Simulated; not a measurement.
# Zr: one candidate structure, part 2 of 2

Where does Zr go from the start given, dhcp type (P6_3/mmc, No. 194)?

DFT r2SCAN, scalar-relativistic, plane waves, PAW. Earlier steps stand in the parts before.

## (4) Relaxing cell and atoms

Input file input.yaml:

```yaml
crystal:
  lattice:
    - [3.2313013427, 0.0, 0.0]
    - [-1.6156506713, 2.79838905, 0.0]
    - [0.0, 0.0, 10.40684582]
  atoms:
    - { symbol: Zr, position: [0.0, 0.0, 0.0] }
    - { symbol: Zr, position: [0.0, 0.0, 0.5] }
    - { symbol: Zr, position: [0.3333333333, 0.6666666667, 0.75] }
    - { symbol: Zr, position: [0.6666666667, 0.3333333333, 0.25] }
basis:
  ecutwfc: 500
kpoints:
  mp_grid: { grid: [18, 18, 6] }
hamiltonian:
  xc: r2scan
scf:
  occupations: { method: gaussian, width: 0.1 }
output:
  forces: true
  stress: true
  eigenvalues: true
relax:
  adjacent_minimum: "off"
  f_tol: 0.01
  max_steps: 80
  cell: { stress_tol: 0.05 }
```

The log of the run, shortened:

```text
Warning: RAYON_NUM_THREADS=1 ignored (pool sized by the plan → 1); use --threads N
[...]
Pseudopotentials: kind: paw
Pseudopotential: Zr, paw, valence charge 12, recommended cutoff 500 eV (meta_gga), Zr.paw
Functional definition: r2SCAN
[...]
Crystal: 4 atoms, lattice volume = 94.103 Å³
Basis set: ecut = 500 eV, 2359 PW (Γ), exchange–correlation on 96×96×320 points (64 copies of the dense FFT grid, shifted against one another)
Bands: 29, of which v1, the nominal top of the filled ones, is band 24 counted from 1 (23 counted from 0)
Symmetry: 24 space group operations
Space group: P63/mmc (ITA 194), of the structure as read, at distance tolerance 4.5e-5 Å
k-points: 148 of 1944
[...]
SCF iter   1: F=—  HF=-16779.776501 eV  |F-HF|=—  |Δ(HF+E_count)|=         —  Δρ=7.10e-3  dr2=4.51e-2  dr2_τ=1.94e-2  ethr=1.77e-3  ⟨swp⟩=4.0  Hψ=16944  notcnv=0
[...]
  atom   4  Zr     0.00000000    -0.00000000     0.00000000
[...]
--- Stress (GPa, compression-positive) ---
        0.019665      -0.000000       0.000000
       -0.000000       0.019665       0.000000
        0.000000       0.000000       0.044967
  P = ⅓ Tr σ = 0.0281 GPa (0.281 kbar)
--- Band table (eV; the first three rows and the last of 148) ---
[...]
--- Relaxed structure (3 steps of the walk, 3 accepted, 1 SCFs on fresh bases) ---
  F+E_penalty+E_count = -16779.88476717 eV   max|allowed force component| = 5.551e-17 eV/Å   (the final SCF, on the basis selected at the relaxed cell)
  cell:  # Å, volume = 94.3563 Å³
    - [3.242827972350304, -2.8970472525110653e-11, 0.0]
    - [-1.621413986150063, 2.8083714041726298, 0.0]
    - [0.0, 0.0, 10.360781502405038]
  atoms:
    - { symbol: Zr, position: [-1.1280313449304991e-34, -2.7242361803610125e-35, 2.4096842839113123e-36] }
    - { symbol: Zr, position: [-9.707581636676332e-35, 1.2904276642262687e-35, 0.5] }
    - { symbol: Zr, position: [0.3333333333333333, 0.6666666666666669, 0.75] }
    - { symbol: Zr, position: [0.6666666666666669, 0.33333333333333337, 0.25] }
```

It took 1.9 min on 1 thread of an x86-64 CPU, shared host; peak memory 0.98 GiB.

Step by step:

```csv
step,energy from step 1 (eV/cell),largest force component (eV/Å),pressure (GPa),volume (Å³)
1,0.0000,0.0000,0.23,94.10
2,-0.0007,0.0000,-0.25,94.65
3,-0.0011,0.0000,0.03,94.36
4,-0.0012,0.0000,0.03,94.36
```

Step 1 is the start. Step 4 repeats the geometry before it on a plane-wave basis chosen anew for that cell, so its energy need not be comparable with the rows above.

|  | before | after | change |
| --- | --- | --- | --- |
| a (Å) | 3.231 | 3.243 | +0.4 % |
| b (Å) | 3.231 | 3.243 | +0.4 % |
| c (Å) | 10.407 | 10.361 | -0.4 % |
| volume (Å³/atom) | 23.53 | 23.59 | +0.3 % |
| shortest distance (Å) | 3.201 | 3.196 | -0.2 % |
| space group (0.01 Å) | P6_3/mmc | P6_3/mmc | same |

Forces and stress were held to the start's 24 operations: a distortion of lower symmetry was not tested.

## (5) Results

The summary covers parts 1 to 2. Changes of volume or cell count from the first structure of part 1.

| quantity | value |
| --- | --- |
| cell | a = 3.243 Å, b = 3.243 Å, c = 10.361 Å, α = 90.00°, β = 90.00°, γ = 120.00° |
| space group | P6_3/mmc (No. 194) |
| volume | 23.59 Å³/atom |
| gap on the mesh | none (metal) |

**Reading.** The space group stayed P6_3/mmc, and from the first guess the volume went from 25.14 to 23.59 Å³/atom.
